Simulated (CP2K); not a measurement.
**CH2BFN2 (SMILES [H]/N=C1/NB1F): PM3**

What is the vertical electron affinity of CH2BFN2 at PM3? 

The calculation is run with CP2K 2026.2.

3 further runs of the same task are left out: 2 that didn't finish, 1 set aside as unsound or not needed.

## 1. The system as given

CH2BFN2 has 7 atoms, charge 0, and is taken as a singlet. As SMILES, `[H]/N=C1/NB1F`. The coordinates come from a GFN2-xTB relaxation.

Bond lengths: N1–C2 1.249 Å, C2–N3 1.391 Å, C2–B4 1.512 Å, N3–B4 1.393 Å, B4–F5 1.314 Å, N1–H6 1.016 Å, N3–H7 1.005 Å. Angles: N1–C2–N3 133.5°, N1–C2–B4 169.4°, N3–C2–B4 57.2°, C2–N3–B4 65.8°, C2–B4–N3 57.0°, C2–B4–F5 166.9°, N3–B4–F5 136.0°, C2–N1–H6 115.0°, C2–N3–H7 134.3°, B4–N3–H7 160.0°.

## 2. A single-point energy at PM3

run.inp reads:

```
&force_eval
  method QUICKSTEP
  &dft
    charge 0
    multiplicity 1
    ! Quickstep
    &qs
      method PM3
      eps_default 1.0E-10
      &se
        &coulomb
          cutoff [angstrom] 50
          rc_range [angstrom] 0
        &end
        &exchange
          cutoff [angstrom] 50
          rc_range [angstrom] 0
        &end
      &end
    &end
    &poisson
      periodic NONE
      poisson_solver ANALYTIC
    &end
    &scf
      scf_guess ATOMIC
      eps_scf 1.0E-07
      max_scf 150
      added_mos 4
      &diagonalization
        algorithm STANDARD
      &end
      &mixing
        method DIRECT_P_MIXING
        alpha 0.4
      &end
    &end
    &print
      &moments
        periodic F
        reference COM
        max_moment 1
      &end
      &mo ON
        energies T
        occupation_numbers T
        ndigits 6
        &each
          qs_scf 0
        &end
        add_last NUMERIC
      &end
      &hirshfeld OFF
      &end
    &end
  &end
  ! atoms, cell and kinds
  &subsys
    ! box in angstrom
    &cell
      abc [angstrom] 11.2 9.9 11.9
      periodic NONE
    &end
    &coord
      N     -0.813090    -0.065690     1.492920
      C     -0.292600     0.048730     0.363060
      N      0.849690    -0.486860    -0.222770
      B      0.121100     0.357630    -1.057750
      F      0.233320     0.793820    -2.292440
      H     -1.670530     0.463210     1.625940
      H      1.572110    -1.110850     0.091030
    &end
    &topology
      &center_coordinates
      &end
    &end
  &end
&end

&global
  project_name run
  run_type ENERGY
  print_level MEDIUM
&end
```

Started as:

```
$ OMP_NUM_THREADS=1 cp2k.psmp run.inp > run.out
```

Standard output:

```text
CP2K| version string:                                       CP2K version 2026.2
[...]
 GLOBAL| Method name                                                        CP2K
[...]
 GLOBAL| Run type                                                         ENERGY
[...]
                             - Atoms:                                          7
[...]
                             - Spherical basis functions:                     22
[...]
 Number of electrons:                                                         26
[...]
     1 P_Mix/Diag. 0.40E+00    0.0     0.72526373       -30.0210686373 -3.00E+01
[...]
    24 DIIS/Diag.  0.11E-06    0.0     0.00000008       -35.7324442975 -1.14E-13
  *** SCF run converged in    24 steps ***
  Core-core repulsion energy [eV]:                           1609.79429957242701
  Core Hamiltonian energy [eV]:                             -1616.08129819445094
  Two-electron integral energy [eV]:                        -1932.08451858005333
  Electronic energy [eV]:                                   -2582.12355748447771
  Total energy [eV]:                                         -972.32925791205059
  Atomic reference energy [eV]:                               970.66425907134953
  Heat of formation [kcal/mol]:                               -38.39578844813555
[...]
 SE_DIPOLE| Moment [Debye]         -0.82007356       0.33782581       0.53441008
 SE_DIPOLE| Derivative [a.u.]       0.00000000       0.00000000       0.00000000
 ENERGY| Total FORCE_EVAL ( QS ) energy [hartree]            -35.732444297491256
[...]
```

Wall time 1.4 s (1 thread of Intel Xeon Platinum 8259CL at 2.50GHz (Skylake/Cascade Lake), shared host); peak memory 0.19 GiB.

## 3. The doublet anion, same level

calc.inp reads:

```
&FORCE_EVAL
   METHOD QS
   &DFT
      CHARGE -1
      MULTIPLICITY 2
      LSD T
      &QS
         METHOD PM3
         EPS_DEFAULT 1.0E-10
         &SE
            &COULOMB
               CUTOFF [angstrom] 50
               RC_RANGE [angstrom] 0
            &END
            &EXCHANGE
               CUTOFF [angstrom] 50
               RC_RANGE [angstrom] 0
            &END
         &END
      &END
      &POISSON
         PERIODIC NONE
         POISSON_SOLVER ANALYTIC
      &END
      &SCF
         SCF_GUESS ATOMIC
         EPS_SCF 1.0E-07
         MAX_SCF 40
         &OT
            MINIMIZER CG
            PRECONDITIONER FULL_SINGLE_INVERSE
         &END
         &OUTER_SCF
            EPS_SCF 1.0E-07
            MAX_SCF 10
         &END
      &END
      &PRINT
         &MOMENTS
            PERIODIC F
            REFERENCE COM
            MAX_MOMENT 1
         &END
         &MO_CUBES
            NLUMO 3
            NHOMO -1
            WRITE_CUBE F
         &END
         &HIRSHFELD OFF
         &END
      &END
   &END
   &SUBSYS
      &CELL
         ABC 11.2 9.9 11.9
         PERIODIC NONE
      &END
      &COORD
         N     -0.813090    -0.065690     1.492920
         C     -0.292600     0.048730     0.363060
         N      0.849690    -0.486860    -0.222770
         B      0.121100     0.357630    -1.057750
         F      0.233320     0.793820    -2.292440
         H     -1.670530     0.463210     1.625940
         H      1.572110    -1.110850     0.091030
      &END
      &TOPOLOGY
         &CENTER_COORDINATES
         &END
      &END
   &END
&END

&GLOBAL
   PROJECT_NAME calc
   RUN_TYPE ENERGY
   PRINT_LEVEL MEDIUM
&END
```

Started as:

```
$ OMP_NUM_THREADS=1 cp2k.psmp calc.inp > calc.out
```

Standard output:

```text
CP2K| version string:                                       CP2K version 2026.2
[...]
 GLOBAL| Method name                                                        CP2K
[...]
 GLOBAL| Run type                                                         ENERGY
[...]
                             - Atoms:                                          7
[...]
                             - Spherical basis functions:                     22
[...]
 Number of electrons:                                                         14
[...]
     1 OT CG       0.80E-01    0.0     0.15477161       -31.3076762612 -3.13E+01
[...]
    27 OT CG       0.88E+00    0.0     0.00000008       -35.7686481316 -3.14E-12
  *** SCF run converged in    27 steps ***
  Core-core repulsion energy [eV]:                           1609.79429957242701
  Core Hamiltonian energy [eV]:                             -1641.01350411295903
  Two-electron integral energy [eV]:                        -1884.19041959578180
  Electronic energy [eV]:                                   -2583.10871391084993
  Total energy [eV]:                                         -973.31441433842281
  Atomic reference energy [eV]:                               970.66425907134953
  Heat of formation [kcal/mol]:                               -61.11403714035732
[...]
 SE_DIPOLE| Moment [Debye]         -1.28898172       1.32613526      -1.06787624
 SE_DIPOLE| Derivative [a.u.]       0.00000000       0.00000000       0.00000000
 *** WARNING in qs_scf_post_se.F:140 :: Printing of MO cube files not ***
 *** implemented for Semi-Empirical method.                           ***
 ENERGY| Total FORCE_EVAL ( QS ) energy [hartree]            -35.768648131576484
[...]
```

It took 3.9 s on 1 thread of Intel Xeon Platinum 8259CL at 2.50GHz (Skylake/Cascade Lake), shared host; peak memory 0.18 GiB.

## 4. Results

Level: PM3.

| quantity | value |
| --- | --- |
| singlet CH2BFN2: total energy | -35.73244 Eh |
| singlet CH2BFN2: dipole moment | 1.04 D |
| singlet CH2BFN2: HOMO energy | -9.60 eV |
| singlet CH2BFN2: LUMO energy | -0.22 eV |
| singlet CH2BFN2: HOMO–LUMO gap | 9.38 eV |
| singlet CH2BFN2: heat of formation | -38.4 kcal/mol |
| doublet anion: total energy | -35.76865 Eh |
| doublet anion: heat of formation | -61.1 kcal/mol |
| vertical electron affinity (to the doublet anion) | 0.985 eV |

In words: At fixed nuclei the extra electron is bound by 0.99 eV (95.1 kJ/mol). A minimal valence basis can't be trusted even for the sign of an electron affinity.
